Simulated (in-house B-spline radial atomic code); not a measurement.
**Fm²⁺: ionisation energy by several methods**

One table from this session's results is given with a row withheld; the runs are named, their logs left out.

Program: in-house B-spline radial atomic code version 1. Level of theory: scalar-relativistic (X2C), several functionals, spin-polarised; spherical all-electron atom at the radial basis limit. These are calculated values, not measurements, unless marked.

## What is computed

- element: fermium (Z = 100)
- charge: +2
- electrons: 98
- configuration: [Rn] 5f12
- nucleus: Fermi, rms radius 5.885 fm

The outer shells:

[Rn] 5f12
```
[Rn] core
5f [↑↓][↑↓][↑↓][↑↓][↑↓][↑ ][↑ ]
```

Where spins are not typed, each open shell is filled with up spins first.

The first run:

Settings, as recorded:

```ini
Z = 100
electrons = 98.0
configuration = [Rn] 5f12
hamiltonian = x2c
method = optx,lyp
spin_polarised = True
nucleus = fermi
rms_radius = 5.885171946257791
mass_number = 257
atomic_mass = 257.095105419
speed_of_light = 137.035999084
```

Steps of the session up to this table: OLYP, a GGA; AM05, a GGA; SCAN, a meta-GGA; revTPSS, a meta-GGA; RPBE, a GGA; r2SCAN, a meta-GGA.

One of the session's tables, all rows but one given; the rest of the session is left out.

```
 method  ΔSCF (eV)
   OLYP     26.345
   AM05     26.201
   RPBE     26.073
   SCAN          ?
revTPSS     25.952
 r2SCAN     25.808
```

Estimate the missing values for SCAN.

As computed: ΔSCF (eV): 26.176. In the column «ΔSCF (eV)» it lies between RPBE (26.073) and AM05 (26.201).

Cost: 6 timed runs behind this took 0.42 to 0.69 s of wall time each (median 0.55 s), on one thread (processor not recorded).
